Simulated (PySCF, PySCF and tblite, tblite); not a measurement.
# C₄H₁₃FS₃Si₃: conformers and averaged spectra, part 3 of 4

PySCF and tblite. Atoms count from 0.

### Step 12. Shieldings, conformer 4: KT3/pcSseg-1 in dimethylsulfoxide

The job: settings as JSON, then the geometry in Å.

```
{"job": {"xc": "KT3", "basis": "pcSseg-1", "solvent": "dimethylsulfoxide", "kind": "nmr", "pop": false}, "charge": 0, "multiplicity": 1}
C      3.241526     1.392858    -0.675125
Si     1.776466     0.389672    -0.027492
C      1.659668     0.326872     1.868860
S      2.110676    -1.629606    -0.804496
Si     0.307523    -2.673708    -0.386598
F      0.040388    -2.561255     1.206240
S     -1.427776    -1.948736    -1.376335
Si    -1.710576     0.075036    -0.590770
C     -2.182797    -0.019985     1.248122
C     -3.051291     0.824975    -1.691776
S      0.027577     1.340228    -0.894135
H      3.170497     2.423304    -0.344510
H      4.179409     0.981251    -0.317685
H      3.268063     1.391996    -1.760339
H      1.362934     1.291548     2.269317
H      0.946663    -0.414487     2.216769
H      2.626376     0.071053     2.292690
H      0.483467    -4.062266    -0.699186
H     -3.172287    -0.454593     1.355847
H     -1.494909    -0.633299     1.822283
H     -2.201294     0.970138     1.693450
H     -3.966882     0.246047    -1.634197
H     -3.268332     1.842066    -1.384334
H     -2.736824     0.850652    -2.730443
```

The program printed:

```text
coarse grid: 23240 points
cycle   1  E = -2342.0960441015  dE =  8.268e-01  |g| = 1.075e+00  |ddm| = 4.725e+00
cycle   2  E = -2341.6891848021  dE =  4.069e-01  |g| = 1.795e+00  |ddm| = 2.578e+00
cycle   3  E = -2342.3376740605  dE = -6.485e-01  |g| = 2.868e-01  |ddm| = 1.727e+00
cycle   4  E = -2342.3534824276  dE = -1.581e-02  |g| = 5.917e-02  |ddm| = 2.910e-01
cycle   5  E = -2342.3540235746  dE = -5.411e-04  |g| = 2.188e-02  |ddm| = 7.388e-02
cycle   6  E = -2342.3541554951  dE = -1.319e-04  |g| = 5.553e-03  |ddm| = 3.550e-02
cycle   7  E = -2342.3541621921  dE = -6.697e-06  |g| = 1.416e-03  |ddm| = 6.913e-03
final grid: 197288 points
cycle   8  E = -2342.5284436657  dE = -3.468e-04  |g| = 3.213e-02  |ddm| = 5.497e-02
cycle   9  E = -2342.5281903727  dE =  2.533e-04  |g| = 4.885e-02  |ddm| = 5.507e-02
cycle  10  E = -2342.5285588666  dE = -3.685e-04  |g| = 7.456e-03  |ddm| = 4.058e-02
cycle  11  E = -2342.5285661164  dE = -7.250e-06  |g| = 1.058e-03  |ddm| = 5.561e-03
cycle  12  E = -2342.5285663847  dE = -2.683e-07  |g| = 2.278e-04  |ddm| = 1.522e-03
cycle  13  E = -2342.5285663988  dE = -1.411e-08  |g| = 5.086e-05  |ddm| = 3.630e-04
cycle  14  E = -2342.5285663995  dE = -6.671e-10  |g| = 1.715e-05  |ddm| = 7.811e-05
converged SCF energy = -2342.5285663995

GIAO shielding tensors (ppm)
atom      isotropic    diamagn.    paramagn.     s11        s22        s33       span
  0 C      177.221     253.831     -76.610    166.700    172.006    192.957     26.257
  1 Si     328.883     884.916    -556.033    316.151    319.810    350.688     34.537
  2 C      171.519     256.838     -85.318    158.078    167.598    188.882     30.805
  3 S      653.006    1064.527    -411.521    537.893    652.854    768.271    230.378
  4 Si     350.518     882.086    -531.567    309.804    359.784    381.967     72.163
  5 F      297.713     476.162    -178.449    228.801    326.011    338.329    109.528
  6 S      653.004    1064.534    -411.530    537.894    652.826    768.293    230.399
  7 Si     328.857     884.917    -556.059    316.098    319.754    350.720     34.621
  8 C      171.514     256.844     -85.329    158.096    167.587    188.860     30.764
  9 C      177.225     253.830     -76.605    166.702    172.010    192.962     26.260
 10 S      655.625    1067.944    -412.318    621.179    641.678    704.019     82.839
 11 H       31.045      30.725       0.320     26.458     28.622     38.055     11.598
 12 H       31.039      28.926       2.114     26.354     28.378     38.386     12.032
 13 H       30.919      31.220      -0.300     26.552     29.248     36.958     10.406
 14 H       31.049      33.387      -2.337     27.170     28.423     37.555     10.386
 15 H       30.438      35.704      -5.265     26.240     30.402     34.674      8.434
 16 H       30.880      30.406       0.474     26.826     27.850     37.964     11.138
 17 H       25.897      27.373      -1.476     21.562     22.746     33.383     11.821
 18 H       30.882      30.425       0.457     26.832     27.850     37.963     11.132
 19 H       30.439      35.712      -5.273     26.241     30.400     34.675      8.434
 20 H       31.049      33.384      -2.335     27.172     28.416     37.559     10.387
 21 H       31.040      28.941       2.099     26.354     28.379     38.387     12.032
 22 H       31.047      30.731       0.316     26.459     28.623     38.058     11.600
 23 H       30.920      31.224      -0.304     26.553     29.248     36.959     10.406
```

Run time: 52 s. Hardware: 1 thread of Intel Xeon 6975P-C, shared host; peak memory 1.5 GiB.

In short: HOMO -6.34 eV, LUMO -1.00 eV; dipole 2.87 D.

### Step 13. Single-point energy, conformer 4: PBE0/def2-SVP in dimethylsulfoxide

The job, as its differences from that of step 12:

```diff
@@ -1,2 +1,2 @@
-{"job": {"xc": "KT3", "basis": "pcSseg-1", "solvent": "dimethylsulfoxide", "kind": "nmr", "pop": false}, "charge": 0, "multiplicity": 1}
+{"job": {"xc": "PBE0", "basis": "def2-SVP", "solvent": "dimethylsulfoxide", "kind": "sp"}, "charge": 0, "multiplicity": 1}
 C      3.241526     1.392858    -0.675125
```

The program printed:

```text
coarse grid: 23240 points
cycle   1  E = -2321.1711625570  dE =  8.518e-01  |g| = 7.834e-01  |ddm| = 5.002e+00
cycle   2  E = -2321.1050176303  dE =  6.614e-02  |g| = 9.916e-01  |ddm| = 1.720e+00
cycle   3  E = -2321.3125682634  dE = -2.076e-01  |g| = 1.147e-01  |ddm| = 9.512e-01
cycle   4  E = -2321.3150390441  dE = -2.471e-03  |g| = 2.574e-02  |ddm| = 1.277e-01
cycle   5  E = -2321.3151726896  dE = -1.336e-04  |g| = 8.146e-03  |ddm| = 3.196e-02
cycle   6  E = -2321.3151925423  dE = -1.985e-05  |g| = 6.917e-04  |ddm| = 1.188e-02
cycle   7  E = -2321.3151926388  dE = -9.649e-08  |g| = 3.585e-04  |ddm| = 1.353e-03
final grid: 197288 points
cycle   8  E = -2321.5614462772  dE = -3.766e-05  |g| = 1.143e-02  |ddm| = 4.293e-02
cycle   9  E = -2321.5614340721  dE =  1.221e-05  |g| = 1.321e-02  |ddm| = 2.849e-02
cycle  10  E = -2321.5614824819  dE = -4.841e-05  |g| = 5.120e-04  |ddm| = 1.522e-02
cycle  11  E = -2321.5614825461  dE = -6.417e-08  |g| = 1.452e-04  |ddm| = 7.719e-04
cycle  12  E = -2321.5614825506  dE = -4.548e-09  |g| = 5.678e-05  |ddm| = 2.012e-04
cycle  13  E = -2321.5614825513  dE = -6.698e-10  |g| = 1.155e-05  |ddm| = 6.521e-05
converged SCF energy = -2321.5614825513
```

It took 25 s on 1 thread of Intel Xeon 6975P-C, shared host; peak memory 1.2 GiB.

Key values: HOMO -7.34 eV, LUMO -0.02 eV; dipole 2.78 D.

### Step 14. The ensemble: properties at KT3/pcSseg-1 in dimethylsulfoxide

The job: settings as JSON, then the geometry in Å.

```
{"job": {"study": "conf", "smiles": "C[Si]1(C)S[SiH](F)S[Si](C)(C)S1", "search": {"seed": 1865, "n_embed": 60, "ff_keep": 14, "window": 3.0, "nmax": 4, "temps": [200, 250, 298.15, 350, 400], "t_ref": 298.15, "order": 0.0005}, "level": {"nmr": {"xc": "KT3", "basis": "pcSseg-1", "solvent": "dimethylsulfoxide"}, "sp": {"xc": "PBE0", "basis": "def2-SVP", "solvent": "dimethylsulfoxide"}}, "kind": "conf"}, "charge": 0, "multiplicity": 1}
C     -2.498010     0.592413    -1.048743
Si    -1.632307    -0.732367     0.001691
C     -2.616121    -2.326110     0.249016
S     -1.321368     0.059286     2.024303
Si    -0.396918     1.949688     1.726805
F      0.562647     2.130132     3.000300
S      0.783898     2.132927    -0.038748
Si     1.725875     0.169544    -0.231776
C      2.444953    -0.379147     1.436604
C      2.982237     0.351163    -1.630232
S      0.255614    -1.291080    -0.904964
H     -2.742506     0.197949    -2.030314
H     -3.419916     0.924701    -0.580154
H     -1.861925     1.462702    -1.192635
H     -3.612230    -2.110055     0.619731
H     -2.708446    -2.861340    -0.689497
H     -2.128258    -2.981982     0.962993
H     -1.322395     3.053106     1.724103
H      2.973048    -1.322649     1.335346
H      3.141653     0.359663     1.822808
H      1.663512    -0.516441     2.180778
H      2.530267     0.798734    -2.509557
H      3.811607     0.979175    -1.323648
H      3.373354    -0.620246    -1.911054
```

The program printed:

```text
conformer  sym    E(xTB)   E(DFT)   G(298.15 K)  weight  dipole/D
    1     C1      0.000    0.000    0.000   0.6139    2.290
    2     C1      0.868    0.782    0.397   0.3139    3.298
    3     C1      0.985    2.165    1.980   0.0217    4.505
    4     Cs      0.802    0.965    1.480   0.0505    2.777

mean shielding (ppm) by class
class atoms           200 K      250 K   298.15 K      350 K      400 K
  0 C  0,9          175.604    175.528    175.479    175.446    175.427
  1 Si 1,7          326.604     326.67    326.717    326.754     326.78
  2 C  2,8          175.578    175.526    175.478    175.432    175.392
  3 S  3,6          638.341    638.571    638.755    638.914    639.036
  4 Si 4            353.888    353.826    353.754    353.673    353.596
  5 F  5            306.629    306.127    305.833    305.668    305.605
  6 S  10           653.057    653.167    653.254    653.329    653.388
  7 H  11,12,13       30.92     30.917     30.915     30.914     30.913
  8 H  14,15,16      30.891     30.893     30.894     30.895     30.895
  9 H  17             25.78     25.794     25.803      25.81     25.814
```

The search (ETKDG, MMFF94s, GFN2-xTB) embedded 60 structures, kept 5 distinct ones after the force field and 5 after xTB; 4 were carried on (window 3.0 kcal/mol at the search's own energies). Energies: PBE0/def2-SVP in dimethylsulfoxide with D3(BJ).

Conformer by conformer (298 K):

| no. | group | mirror pair | ΔE xTB | ΔE DFT | ΔG | weight (%) | μ (D) | A, B, C (GHz) |
| --- | --- | --- | --- | --- | --- | --- | --- | --- |
| 1 | C1 | yes | 0.00 | 0.00 | 0.00 | 61.4 | 2.29 | 0.58, 0.50, 0.36 |
| 2 | C1 | yes | 0.87 | 0.78 | 0.40 | 31.4 | 3.30 | 0.60, 0.49, 0.37 |
| 3 | C1 | yes | 0.98 | 2.17 | 1.98 | 2.2 | 4.50 | 0.55, 0.51, 0.34 |
| 4 | Cs | no | 0.80 | 0.96 | 1.48 | 5.0 | 2.78 | 0.62, 0.48, 0.36 |

Energies in kcal/mol. ΔG holds xTB vibrations and rotation, symmetry numbers and mirror pairs.

Weights (%) by temperature:

| no. | 200 K | 250 K | 298 K | 350 K | 400 K |
| --- | --- | --- | --- | --- | --- |
| 1 | 76.8 | 68.1 | 61.4 | 55.7 | 51.4 |
| 2 | 19.9 | 26.6 | 31.4 | 35.1 | 37.7 |
| 4 | 2.8 | 4.1 | 5.0 | 5.8 | 6.4 |
| 3 | 0.5 | 1.2 | 2.2 | 3.3 | 4.5 |

Other ways of weighting, at the same temperature:

| scheme | 1 | 2 | 4 | 3 | mean μ (D) |
| --- | --- | --- | --- | --- | --- |
| DFT free energy | 61 | 31 | 5 | 2 | 2.68 |
| DFT energy, symmetry counted | 72 | 19 | 7 | 2 | 2.56 |
| DFT energy alone | 67 | 18 | 13 | 2 | 2.57 |
| xTB energy, symmetry counted | 65 | 15 | 8 | 12 | 2.75 |
| xTB free energy | 55 | 24 | 6 | 14 | 2.88 |
| lowest conformer only | 100 | 0 | 0 | 0 | 2.29 |
| equal weights | 25 | 25 | 25 | 25 | 3.22 |
| conformers found from three starts alone | 0 | 94 | 0 | 6 | 3.38 |

Shifts against references run at the same level (13C TMS 185.5, 29Si TMS 361.4, 1H TMS 31.74 ppm of shielding), by class of atoms, at 298 K:

| atoms | environment | no. 1 | no. 2 | no. 4 | average |
| --- | --- | --- | --- | --- | --- |
| C2, C8 | methyl carbon bonded to Si | 9.9 | 9.7 | 14.0 | 10.1 |
| C0, C9 | methyl carbon bonded to Si | 9.7 | 11.2 | 8.3 | 10.1 |
| H17 | hydrogen on a silicon bonded to F, 2 S, in a 6-membered ring | 6.00 | 5.81 | 5.84 | 5.94 |
| H14, H15, H16 and 3 more | hydrogen on a methyl carbon bonded to Si | 0.86 | 0.81 | 0.95 | 0.85 |
| H11, H12, H13 and 3 more | hydrogen on a methyl carbon bonded to Si | 0.81 | 0.88 | 0.74 | 0.82 |
| Si1, Si7 | silicon bonded to 2 C, 2 S, in a 6-membered ring | 35.0 | 34.5 | 32.6 | 34.7 |
| Si4 | silicon bonded to F, 2 S, H, in a 6-membered ring | 7.5 | 7.1 | 10.9 | 7.7 |
| S3, S6 | sulfur bonded to 2 Si, in a 6-membered ring | 638 (σ) | 638 (σ) | 653 (σ) | 639 (σ) |
| S10 | sulfur bonded to 2 Si, in a 6-membered ring | 653 (σ) | 654 (σ) | 656 (σ) | 653 (σ) |
| F5 | fluorine bonded to Si | 308.3 (σ) | 301.0 (σ) | 297.7 (σ) | 305.8 (σ) |

Effective distances for nuclear Overhauser effects, ⟨r⁻⁶⟩^(−1/6) over all pairs of two classes (Å): H11···H17 4.40.

### Step 15. Shieldings, conformer 1: revPBE/pcSseg-1 in acetone

The job: settings as JSON, then the geometry in Å.

```
{"job": {"xc": "revPBE", "basis": "pcSseg-1", "solvent": "acetone", "grid": 3, "kind": "nmr", "pop": false}, "charge": 0, "multiplicity": 1}
C     -2.498010     0.592413    -1.048743
Si    -1.632307    -0.732367     0.001691
C     -2.616121    -2.326110     0.249016
S     -1.321368     0.059286     2.024303
Si    -0.396918     1.949688     1.726805
F      0.562647     2.130132     3.000300
S      0.783898     2.132927    -0.038748
Si     1.725875     0.169544    -0.231776
C      2.444953    -0.379147     1.436604
C      2.982237     0.351163    -1.630232
S      0.255614    -1.291080    -0.904964
H     -2.742506     0.197949    -2.030314
H     -3.419916     0.924701    -0.580154
H     -1.861925     1.462702    -1.192635
H     -3.612230    -2.110055     0.619731
H     -2.708446    -2.861340    -0.689497
H     -2.128258    -2.981982     0.962993
H     -1.322395     3.053106     1.724103
H      2.973048    -1.322649     1.335346
H      3.141653     0.359663     1.822808
H      1.663512    -0.516441     2.180778
H      2.530267     0.798734    -2.509557
H      3.811607     0.979175    -1.323648
H      3.373354    -0.620246    -1.911054
```

The program printed:

```text
coarse grid: 23240 points
cycle   1  E = -2322.5228605069  dE =  8.223e-01  |g| = 1.023e+00  |ddm| = 4.801e+00
cycle   2  E = -2322.1309017040  dE =  3.920e-01  |g| = 1.709e+00  |ddm| = 2.504e+00
cycle   3  E = -2322.7531196869  dE = -6.222e-01  |g| = 2.524e-01  |ddm| = 1.723e+00
cycle   4  E = -2322.7652116606  dE = -1.209e-02  |g| = 5.236e-02  |ddm| = 2.606e-01
cycle   5  E = -2322.7655588686  dE = -3.472e-04  |g| = 2.104e-02  |ddm| = 6.641e-02
cycle   6  E = -2322.7656865371  dE = -1.277e-04  |g| = 4.381e-03  |ddm| = 3.412e-02
cycle   7  E = -2322.7656897753  dE = -3.238e-06  |g| = 1.097e-03  |ddm| = 5.162e-03
final grid: 312424 points
cycle   8  E = -2322.8686076644  dE = -6.974e-05  |g| = 1.890e-02  |ddm| = 6.096e-02
cycle   9  E = -2322.8684605120  dE =  1.472e-04  |g| = 3.013e-02  |ddm| = 5.155e-02
cycle  10  E = -2322.8686943126  dE = -2.338e-04  |g| = 1.952e-03  |ddm| = 3.354e-02
cycle  11  E = -2322.8686947940  dE = -4.815e-07  |g| = 8.889e-04  |ddm| = 2.179e-03
cycle  12  E = -2322.8686949221  dE = -1.280e-07  |g| = 1.301e-04  |ddm| = 7.790e-04
cycle  13  E = -2322.8686949244  dE = -2.273e-09  |g| = 5.766e-05  |ddm| = 1.878e-04
cycle  14  E = -2322.8686949252  dE = -8.731e-10  |g| = 9.743e-06  |ddm| = 8.600e-05
converged SCF energy = -2322.8686949252

GIAO shielding tensors (ppm)
atom      isotropic    diamagn.    paramagn.     s11        s22        s33       span
  0 C      171.270     255.825     -84.554    156.614    169.320    187.877     31.263
  1 Si     296.769     883.249    -586.480    276.119    303.636    310.552     34.433
  2 C      176.141     253.617     -77.476    167.602    169.794    191.027     23.425
  3 S      635.268    1063.727    -428.459    542.258    624.554    738.993    196.735
  4 Si     325.815     879.890    -554.076    287.322    325.047    365.075     77.753
  5 F      302.250     466.655    -164.405    251.019    315.287    340.443     89.424
  6 S      603.773    1064.097    -460.323    510.887    630.089    670.344    159.457
  7 Si     299.401     883.521    -584.121    277.937    301.377    318.887     40.950
  8 C      170.345     255.557     -85.212    157.140    167.882    186.011     28.871
  9 C      175.624     253.780     -78.156    166.446    169.530    190.896     24.450
 10 S      635.298    1065.788    -430.490    590.382    625.079    690.432    100.050
 11 H       31.179      31.392      -0.212     27.171     27.899     38.469     11.298
 12 H       31.235      30.634       0.601     27.163     28.259     38.282     11.119
 13 H       30.249      34.747      -4.499     24.400     31.537     34.809     10.410
 14 H       31.053      28.883       2.170     26.334     28.335     38.490     12.157
 15 H       31.006      30.272       0.734     26.256     28.683     38.080     11.824
 16 H       30.946      31.604      -0.658     26.475     29.472     36.892     10.418
 17 H       25.518      29.223      -3.705     21.608     22.615     32.332     10.724
 18 H       30.996      31.112      -0.116     26.883     27.743     38.363     11.479
 19 H       31.037      30.494       0.543     27.027     28.225     37.860     10.833
 20 H       30.219      34.662      -4.443     25.085     31.266     34.307      9.222
 21 H       30.904      31.980      -1.076     26.405     29.439     36.867     10.462
 22 H       30.986      29.013       1.973     26.275     28.253     38.430     12.155
 23 H       31.004      30.391       0.612     26.270     28.702     38.039     11.769
```

It took 67 s on 1 thread of Intel Xeon 6975P-C, shared host; peak memory 1.5 GiB.

This run: HOMO -6.06 eV, LUMO -0.90 eV; dipole 2.20 D.

### Step 16. Shieldings, conformer 2: revPBE/pcSseg-1 in acetone

The job: settings as JSON, then the geometry in Å.

```
{"job": {"xc": "revPBE", "basis": "pcSseg-1", "solvent": "acetone", "grid": 3, "kind": "nmr", "pop": false}, "charge": 0, "multiplicity": 1}
C      2.140346    -0.923373    -1.901192
Si     1.650568    -0.227447    -0.208263
C      3.088991     0.449483     0.823817
S      0.745970    -1.943230     0.807570
Si    -0.237808    -1.093274     2.495514
F      0.838979    -0.185897     3.277842
S     -1.915171     0.130655     2.046449
Si    -1.729095     0.684428    -0.069787
C     -2.886602     2.160641    -0.288241
C     -2.151483    -0.830566    -1.135572
S      0.261522     1.420852    -0.511787
H      2.601370    -0.150026    -2.506347
H      2.848952    -1.737462    -1.790487
H      1.279805    -1.304460    -2.443430
H      3.876683    -0.292132     0.920491
H      3.509049     1.332620     0.352363
H      2.768895     0.728791     1.824021
H     -0.614731    -2.163297     3.375552
H     -2.562255     3.003964     0.312733
H     -2.908333     2.477332    -1.325008
H     -3.895652     1.902163     0.013490
H     -1.480128    -1.661582    -0.932774
H     -3.164539    -1.167585    -0.937316
H     -2.077066    -0.590834    -2.192082
```

The program printed:

```text
coarse grid: 23240 points
cycle   1  E = -2322.5222605169  dE =  8.123e-01  |g| = 1.024e+00  |ddm| = 4.792e+00
cycle   2  E = -2322.1306790002  dE =  3.916e-01  |g| = 1.707e+00  |ddm| = 2.493e+00
cycle   3  E = -2322.7540484905  dE = -6.234e-01  |g| = 2.507e-01  |ddm| = 1.699e+00
cycle   4  E = -2322.7658520418  dE = -1.180e-02  |g| = 5.355e-02  |ddm| = 2.555e-01
cycle   5  E = -2322.7662230884  dE = -3.710e-04  |g| = 2.110e-02  |ddm| = 6.823e-02
cycle   6  E = -2322.7663526723  dE = -1.296e-04  |g| = 4.476e-03  |ddm| = 3.386e-02
cycle   7  E = -2322.7663559680  dE = -3.296e-06  |g| = 1.362e-03  |ddm| = 5.651e-03
final grid: 312424 points
cycle   8  E = -2322.8685735007  dE = -6.511e-05  |g| = 1.884e-02  |ddm| = 5.870e-02
cycle   9  E = -2322.8684285685  dE =  1.449e-04  |g| = 2.992e-02  |ddm| = 5.111e-02
cycle  10  E = -2322.8686604732  dE = -2.319e-04  |g| = 2.029e-03  |ddm| = 3.304e-02
cycle  11  E = -2322.8686610083  dE = -5.351e-07  |g| = 9.165e-04  |ddm| = 2.250e-03
cycle  12  E = -2322.8686611417  dE = -1.333e-07  |g| = 1.270e-04  |ddm| = 7.650e-04
cycle  13  E = -2322.8686611439  dE = -2.268e-09  |g| = 5.805e-05  |ddm| = 1.896e-04
cycle  14  E = -2322.8686611448  dE = -8.954e-10  |g| = 9.121e-06  |ddm| = 8.370e-05
converged SCF energy = -2322.8686611448

GIAO shielding tensors (ppm)
atom      isotropic    diamagn.    paramagn.     s11        s22        s33       span
  0 C      171.898     254.574     -82.675    161.136    165.591    188.968     27.832
  1 Si     300.572     883.369    -582.796    276.833    291.455    333.429     56.596
  2 C      170.722     254.444     -83.722    160.877    163.519    187.770     26.893
  3 S      634.152    1064.277    -430.125    529.734    665.502    707.221    177.487
  4 Si     326.456     880.088    -553.633    286.501    332.887    359.980     73.479
  5 F      294.372     469.929    -175.557    229.893    314.273    338.951    109.058
  6 S      605.295    1062.580    -457.285    517.823    596.624    701.438    183.615
  7 Si     296.716     883.308    -586.592    280.437    288.884    320.828     40.391
  8 C      176.322     253.651     -77.329    167.711    169.996    191.258     23.547
  9 C      171.859     256.381     -84.522    155.423    171.835    188.320     32.898
 10 S      635.212    1066.190    -430.978    586.702    624.093    694.843    108.141
 11 H       31.011      30.863       0.148     26.867     28.133     38.034     11.167
 12 H       31.010      29.947       1.063     26.422     28.253     38.354     11.931
 13 H       30.854      33.725      -2.871     26.298     30.605     35.659      9.361
 14 H       30.945      29.334       1.611     26.876     27.843     38.116     11.241
 15 H       30.975      30.755       0.219     26.450     28.370     38.104     11.654
 16 H       30.633      32.782      -2.149     25.476     31.233     35.190      9.714
 17 H       25.709      28.003      -2.294     21.482     22.564     33.081     11.599
 18 H       30.943      31.215      -0.273     26.499     29.263     37.065     10.566
 19 H       31.045      30.503       0.542     26.351     28.605     38.181     11.830
 20 H       31.026      28.850       2.176     26.256     28.525     38.296     12.039
 21 H       29.785      35.305      -5.520     23.910     30.464     34.981     11.072
 22 H       31.221      30.712       0.508     27.093     28.018     38.551     11.458
 23 H       31.229      32.766      -1.537     27.327     28.434     37.925     10.598
```

Wall time 67 s (1 thread of Intel Xeon 6975P-C, shared host); peak memory 1.5 GiB.

Key values: HOMO -6.08 eV, LUMO -1.02 eV; dipole 3.32 D.

(Continued in part 4 of 4.)
